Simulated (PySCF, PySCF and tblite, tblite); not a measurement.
# C₅H₆F₃N: a path driven as pyramidal inversion, and NMR exchange, part 2 of 2

PySCF and tblite. Atoms count from 0. Earlier steps stand in the parts before.

## 7. Shieldings, saddle of leg 1: revPBE/pcSseg-1

Job settings and geometry (Å):

```
{"job": {"kind": "nmr", "xc": "revPBE", "basis": "pcSseg-1", "pop": false}, "charge": 0, "multiplicity": 1}
C     -1.295415    -0.251891     2.370343
C     -1.296725    -0.219146     1.049447
C     -0.227976     0.418046     0.249632
N     -0.507847     0.906563    -1.038787
C      0.248961    -0.261027    -1.020105
C      1.722964    -0.188673    -1.373116
F      2.443947    -1.110048    -0.710148
F      2.268874     1.001500    -1.098180
F      1.937222    -0.418081    -2.681406
H     -0.496653     0.187828     2.944358
H     -2.086537    -0.720046     2.929127
H     -2.101922    -0.658775     0.477315
H      0.524471     0.944183     0.841096
H     -0.950286     1.583505    -1.607569
H     -0.183079    -1.213937    -1.332007
```

The program printed:

```text
coarse grid: 13472 points
cycle   1  E = -547.8740953555  dE =  1.405e+00  |g| = 9.570e-01  |ddm| = 3.586e+00
cycle   2  E = -547.5064284750  dE =  3.677e-01  |g| = 1.793e+00  |ddm| = 1.694e+00
cycle   3  E = -548.0321568431  dE = -5.257e-01  |g| = 1.498e-01  |ddm| = 1.146e+00
cycle   4  E = -548.0368886088  dE = -4.732e-03  |g| = 6.094e-02  |ddm| = 1.929e-01
cycle   5  E = -548.0375826815  dE = -6.941e-04  |g| = 2.551e-02  |ddm| = 6.353e-02
cycle   6  E = -548.0377207837  dE = -1.381e-04  |g| = 9.037e-03  |ddm| = 2.573e-02
cycle   7  E = -548.0377412309  dE = -2.045e-05  |g| = 2.564e-03  |ddm| = 8.407e-03
cycle   8  E = -548.0377425995  dE = -1.369e-06  |g| = 6.922e-04  |ddm| = 2.598e-03
final grid: 134080 points
cycle   9  E = -548.1326709545  dE = -9.606e-05  |g| = 1.189e-02  |ddm| = 5.160e-02
cycle  10  E = -548.1326239828  dE =  4.697e-05  |g| = 1.895e-02  |ddm| = 2.865e-02
cycle  11  E = -548.1327033562  dE = -7.937e-05  |g| = 3.376e-03  |ddm| = 1.865e-02
cycle  12  E = -548.1327057447  dE = -2.389e-06  |g| = 9.753e-04  |ddm| = 3.470e-03
cycle  13  E = -548.1327059827  dE = -2.379e-07  |g| = 3.130e-04  |ddm| = 9.826e-04
cycle  14  E = -548.1327060021  dE = -1.941e-08  |g| = 6.680e-05  |ddm| = 2.699e-04
cycle  15  E = -548.1327060029  dE = -8.527e-10  |g| = 2.115e-05  |ddm| = 8.031e-05
converged SCF energy = -548.1327060029

GIAO shielding tensors (ppm)
atom      isotropic    diamagn.    paramagn.     s11        s22        s33       span
  0 C       62.061     252.969    -190.908    -52.148     75.613    162.719    214.868
  1 C       36.257     250.835    -214.578    -72.714     50.056    131.430    204.145
  2 C      141.219     247.783    -106.563     98.603    120.948    204.107    105.504
  3 N      220.649     323.760    -103.111    123.027    219.153    319.768    196.740
  4 C      142.924     252.650    -109.726    104.401    123.459    200.911     96.510
  5 C       45.237     242.950    -197.713     42.161     45.948     47.602      5.441
  6 F      242.360     473.495    -231.135    150.447    246.854    329.778    179.331
  7 F      260.757     474.455    -213.698    174.238    268.178    339.857    165.618
  8 F      240.031     469.700    -229.669    152.217    237.112    330.765    178.548
  9 H       25.942      31.625      -5.683     21.970     25.646     30.208      8.238
 10 H       26.246      28.215      -1.970     22.946     25.727     30.063      7.118
 11 H       26.086      31.025      -4.938     23.382     24.942     29.935      6.553
 12 H       28.698      32.425      -3.727     22.109     29.382     34.603     12.494
 13 H       27.124      34.521      -7.397     22.514     24.548     34.309     11.795
 14 H       29.126      31.200      -2.074     22.565     28.429     36.385     13.820
```

It took 34 s on 1 thread of Arm Neoverse V1, shared host; peak memory 0.7 GiB.

This run: HOMO -5.49 eV, LUMO -1.05 eV; dipole 2.36 D.

## 8. Shieldings, end: revPBE/pcSseg-1

Job settings and geometry (Å):

```
{"job": {"kind": "nmr", "xc": "revPBE", "basis": "pcSseg-1", "pop": false}, "charge": 0, "multiplicity": 1}
C     -1.335298    -0.174365     2.329644
C     -1.265199    -0.173105     1.009674
C     -0.154367     0.431361     0.254118
N     -0.377190     1.059691    -1.030967
C      0.300595    -0.208191    -1.015932
C      1.761578    -0.186779    -1.387332
F      2.394648    -1.276040    -0.910390
F      2.418983     0.873880    -0.918060
F      1.943541    -0.206319    -2.717487
H     -0.562038     0.266574     2.935578
H     -2.164300    -0.617635     2.852200
H     -2.050840    -0.618504     0.411721
H      0.600109     0.930999     0.852676
H     -1.333866     1.019733    -1.367154
H     -0.187251    -1.113019    -1.370131
```

The program printed:

```text
coarse grid: 13472 points
cycle   1  E = -547.9026917368  dE =  1.338e+00  |g| = 9.456e-01  |ddm| = 3.567e+00
cycle   2  E = -547.5527110352  dE =  3.500e-01  |g| = 1.759e+00  |ddm| = 1.754e+00
cycle   3  E = -548.0564107425  dE = -5.037e-01  |g| = 1.582e-01  |ddm| = 1.166e+00
cycle   4  E = -548.0613328810  dE = -4.922e-03  |g| = 7.364e-02  |ddm| = 2.027e-01
cycle   5  E = -548.0623263985  dE = -9.935e-04  |g| = 3.684e-02  |ddm| = 8.609e-02
cycle   6  E = -548.0626585382  dE = -3.321e-04  |g| = 8.763e-03  |ddm| = 3.500e-02
cycle   7  E = -548.0626770710  dE = -1.853e-05  |g| = 2.540e-03  |ddm| = 8.443e-03
cycle   8  E = -548.0626783805  dE = -1.309e-06  |g| = 6.409e-04  |ddm| = 2.404e-03
final grid: 134080 points
cycle   9  E = -548.1563712074  dE = -9.592e-05  |g| = 1.238e-02  |ddm| = 5.710e-02
cycle  10  E = -548.1563236082  dE =  4.760e-05  |g| = 1.936e-02  |ddm| = 2.843e-02
cycle  11  E = -548.1564068583  dE = -8.325e-05  |g| = 3.362e-03  |ddm| = 1.852e-02
cycle  12  E = -548.1564091206  dE = -2.262e-06  |g| = 9.359e-04  |ddm| = 3.418e-03
cycle  13  E = -548.1564093342  dE = -2.136e-07  |g| = 3.265e-04  |ddm| = 9.811e-04
cycle  14  E = -548.1564093568  dE = -2.263e-08  |g| = 7.846e-05  |ddm| = 2.920e-04
cycle  15  E = -548.1564093580  dE = -1.204e-09  |g| = 2.617e-05  |ddm| = 8.813e-05
cycle  16  E = -548.1564093582  dE = -1.196e-10  |g| = 8.753e-06  |ddm| = 2.497e-05
converged SCF energy = -548.1564093582

GIAO shielding tensors (ppm)
atom      isotropic    diamagn.    paramagn.     s11        s22        s33       span
  0 C       61.884     252.615    -190.731    -49.960     75.078    160.533    210.493
  1 C       40.270     253.192    -212.922    -68.452     57.494    131.767    200.219
  2 C      140.997     249.580    -108.583    102.954    128.109    191.928     88.974
  3 N      210.754     318.673    -107.919    133.603    234.245    264.413    130.810
  4 C      142.892     255.304    -112.413    108.174    127.691    192.810     84.635
  5 C       45.978     241.675    -195.697     42.029     47.115     48.790      6.762
  6 F      237.881     473.111    -235.231    148.141    234.223    331.277    183.136
  7 F      258.650     474.431    -215.781    176.358    265.192    334.400    158.042
  8 F      240.110     469.340    -229.230    152.808    237.701    329.821    177.014
  9 H       25.947      31.544      -5.597     22.028     25.511     30.302      8.274
 10 H       26.296      28.449      -2.153     22.947     25.686     30.256      7.309
 11 H       26.428      32.031      -5.603     23.803     25.104     30.376      6.573
 12 H       29.232      32.885      -3.653     22.799     29.645     35.253     12.454
 13 H       31.037      32.934      -1.897     25.224     25.662     42.224     17.000
 14 H       29.531      32.611      -3.080     23.547     29.083     35.964     12.417
```

It took 35 s on 1 thread of Arm Neoverse V1, shared host; peak memory 0.7 GiB.

This run: HOMO -6.01 eV, LUMO -1.22 eV; dipole 3.14 D.

## 9. Kinetics and line shapes

Job settings and geometry (Å):

```
{"job": {"smiles": "C=C[C@@H]1N[C@H]1C(F)(F)F", "charge": 0, "mult": 1, "motion": "inversion", "what": "nitrogen in a small ring", "atoms": [3], "drives": [{"terms": [["t", [13, 2, 4, 3], 0.3333333333333333], ["t", [2, 4, 13, 3], 0.3333333333333333], ["t", [4, 13, 2, 3], 0.3333333333333333]], "neg": true, "n": 8}], "study": "path", "level": {"kind": "nmr", "xc": "revPBE", "basis": "pcSseg-1"}, "fields": [60, 200, 360], "first": 3, "seed": 944, "kind": "path"}, "charge": 0, "multiplicity": 1}
C     -1.293233    -0.260427     2.370769
C     -1.318819    -0.264562     1.049853
C     -0.287990     0.380768     0.216410
N     -0.688734     0.819695    -1.103764
C      0.201604    -0.303835    -1.018985
C      1.653979    -0.158567    -1.392641
F      2.449406    -0.944735    -0.647723
F      2.099467     1.098458    -1.233895
F      1.887692    -0.489582    -2.671896
H     -0.503513     0.222814     2.922049
H     -2.058628    -0.742273     2.952523
H     -2.113488    -0.744001     0.497786
H      0.442110     0.971449     0.766063
H     -0.260684     1.684837    -1.417355
H     -0.213584    -1.262049    -1.311106
```

The program printed:

```text
stationary points (kcal/mol above the start)
  n  kind          group   xTB      DFT    lowest mode
  0  minimum      C1       0.00     0.00      36.0
  1  saddle       C1      13.50    15.14    -889.4
  2  minimum      C1       0.80    -0.00      32.6

GFN2-xTB energies: T/K, barrier G, reaction G (kcal/mol), k forward, k back (1/s)
 150.00    12.08     0.78   7.78e-06   0.000106
 200.00    12.07     0.77      0.271       1.88
 250.00    12.06     0.76        151        698
 298.15    12.05     0.75    9.2e+03   3.29e+04
 350.00    12.04     0.75   2.22e+05    6.5e+05
 400.00    12.04     0.74   2.21e+06   5.63e+06
 500.00    12.04     0.73   5.67e+07   1.18e+08

revPBE/pcSseg-1 + D3(BJ) energies: T/K, barrier G, reaction G (kcal/mol), k forward, k back (1/s)
 150.00    13.72    -0.03   3.15e-08   2.89e-08
 200.00    13.71    -0.03    0.00435    0.00399
 250.00    13.70    -0.04       5.53       5.08
 298.15    13.69    -0.05        576        530
 350.00    13.68    -0.06   2.09e+04   1.93e+04
 400.00    13.68    -0.06   2.81e+05    2.6e+05
 500.00    13.69    -0.07   1.09e+07   1.01e+07
```

Barriers by level (kcal/mol; entropies in cal/(mol K)). Zero-point and thermal terms come from xTB in every row. ΔG‡ leaves symmetry out; the rate counts one path; effective ΔG‡, where given, is the barrier that would give that rate by Eyring's equation alone:

| level | ΔE‡ | with zero-point | ΔH‡ | ΔS‡ | ΔG‡ (298 K) | ΔE of reaction | k at 298 K (1/s) | effective ΔG‡ |
| --- | --- | --- | --- | --- | --- | --- | --- | --- |
| GFN2-xTB | 13.50 | 12.12 | 12.12 | 0.2 | 12.05 | 0.80 | 9.2e+03 | 12.05 |
| revPBE/pcSseg-1 + D3(BJ) | 15.14 | 13.76 | 13.76 | 0.2 | 13.69 | 0.00 | 5.8e+02 | 13.69 |

Sites that the driver pairs across this motion, and where their lines would merge (no couplings; faster rotations or exchange between molecules can average them sooner):

| nucleus | sites: shielding (ppm) | proton frequency (MHz) | spread (Hz) | coalescence (K) | lines at 298 K |
| --- | --- | --- | --- | --- | --- |
| $^{13}$C | C1: 37.5; C1 (end): 40.3 | 360 | 252 | 297 | – |
| $^{1}$H | H13: 30.38; H13 (end): 31.04 | 360 | 238 | 296 | – |
| $^{13}$C | C2: 142.6; C2 (end): 141.0 | 360 | 142 | 290 | – |
| $^{19}$F | F6, F7, F8: 245.2; F6, F7, F8 (end): 245.5 | 360 | 117 | 288 | – |
| $^{13}$C | C5: 44.8; C5 (end): 46.0 | 360 | 108 | 287 | – |
| $^{1}$H | H11: 26.13; H11 (end): 26.43 | 360 | 108 | 287 | – |
| $^{13}$C | C0: 62.8; C0 (end): 61.9 | 360 | 83 | 284 | – |
| $^{1}$H | H14: 29.74; H14 (end): 29.53 | 360 | 75 | 283 | – |

Rows that set an atom against itself at the end compare its shielding in the two forms.

## 10. Results

The summary covers parts 1 to 2.

```
                          quantity                               value
barrier (revPBE/pcSseg-1 + D3(BJ))  ΔE‡ 15.1, ΔG‡(298 K) 13.7 kcal/mol
                barrier (GFN2-xTB)                   ΔE‡ 13.5 kcal/mol
                     rate at 298 K                         5.8e+02 s⁻¹
                   end of the path         0.0 kcal/mol from the start
```

**Reading.** DFT puts the top 15.1 kcal/mol above the start (xTB: 13.5); the rate from the DFT barrier is 5.8e+02 s⁻¹ at 298 K. An error of 1.4 kcal/mol changes that rate tenfold. The moving atom is hydrogen and the barrier is narrow, so tunnelling, which is left out, should speed the exchange.
